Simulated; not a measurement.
# KOs2: a trial structure relaxed

The task: take a trial cell of KOs2 to zero force and stress.

Program: an electronic-structure code. Level of theory: DFT PBE, scalar-relativistic, plane waves, PAW. These are calculated values, not measurements.

3 further runs of the same task are left out: 2 that didn't finish, 1 set aside as unsound or not needed.

## 1. The system as given

It takes space group P6_3/mmc (No. 194, hexagonal). The conventional cell has a = 3.208 Å, b = 3.208 Å, c = 12.740 Å, α = 90.00°, β = 90.00°, γ = 120.00°. K (site symmetry -6m2) is surrounded by 6 Os at 2.48 Å. Around Os (site symmetry 3m) lie 3 K at 2.48 Å.

Structure file:

```cif
data_structure
_symmetry_space_group_name_H-M 'P 1'
_symmetry_Int_Tables_number 1
_cell_length_a 3.2076
_cell_length_b 3.2076
_cell_length_c 12.7401
_cell_angle_alpha 90.000
_cell_angle_beta 90.000
_cell_angle_gamma 120.000
_cell_volume 113.52
loop_
_atom_site_label
_atom_site_type_symbol
_atom_site_fract_x
_atom_site_fract_y
_atom_site_fract_z
_atom_site_occupancy
K1 K 0.33333 0.66667 0.25000 1
K2 K 0.66667 0.33333 0.75000 1
Os1 Os 0.33333 0.66667 0.62100 1
Os2 Os 0.66667 0.33333 0.12100 1
Os3 Os 0.33333 0.66667 0.87900 1
Os4 Os 0.66667 0.33333 0.37900 1
```

Recipe of the guess: species swapped into a database cell of Te2Mo (P6_3/mmc, No. 194), with Os on the Te sites and K on the Mo sites. The dimensions are guesses.

## 2. A first look at the guess

input.yaml

```yaml
crystal:
  lattice:
    - [3.20763368, 0.0, 0.0]
    - [-1.60381684, 2.77789225, 0.0]
    - [0.0, 0.0, 12.7400928]
  atoms:
    - { symbol: K, position: [0.33333333, 0.66666667, 0.25] }
    - { symbol: K, position: [0.66666667, 0.33333333, 0.75] }
    - { symbol: Os, position: [0.33333333, 0.66666667, 0.62099999] }
    - { symbol: Os, position: [0.66666667, 0.33333333, 0.12099999] }
    - { symbol: Os, position: [0.33333333, 0.66666667, 0.87900001] }
    - { symbol: Os, position: [0.66666667, 0.33333333, 0.37900001] }
basis:
  ecutwfc: 420
kpoints:
  mp_grid: { grid: [6, 6, 2] }
hamiltonian:
  xc: pbe
scf:
  occupations: { method: gaussian, width: 0.1 }
  lower_state_search: "off"
output:
  forces: true
  stress: true
  eigenvalues: true
```

The run is started by

```sh
$ dft run input.yaml --threads 1 --pin off --max-ram 2048MiB --backend cpu --events-out ev --progress --plain --runs-dir out
```

The program printed (excerpt; [...] marks lines left out):

```text
[...]
SCF converged after 7 iterations
Free energy (F): -48587.605279 eV
[...]
E sigma→0 (E₀):  -48587.566322 eV
Entropy (-TS):   -0.077915 eV (-12.986 meV/atom)
Fermi energy:    14.844393 eV
[...]
--- Forces (eV/Å), atoms counted from 1 ---
  atom   1  K      0.00000000    -0.00000000     0.00000000
  atom   2  K      0.00000000     0.00000000     0.00000000
  atom   3  Os    -0.00000000     0.00000000    -5.31706059
  atom   4  Os    -0.00000000    -0.00000000    -5.31706059
  atom   5  Os    -0.00000000     0.00000000     5.31706059
  atom   6  Os    -0.00000000    -0.00000000     5.31706059
[...]
--- Stress (GPa, compression-positive) ---
        1.062758       0.000000       0.000000
        0.000000       1.062758       0.000000
        0.000000       0.000000      20.843330
  P = ⅓ Tr σ = 7.6563 GPa (76.563 kbar)
--- Band table (eV; the first three rows and the last of 14) ---
[...]
```

It took 4 s on 1 thread of Arm Neoverse V1, shared host; peak memory 0.37 GiB.

The probe gives pressure 7.7 GPa, largest force 5.32 eV/Å, gap on this mesh none (metal). A guess like this is first relaxed loosely on the coarse mesh.

[end of part 1 of 3]
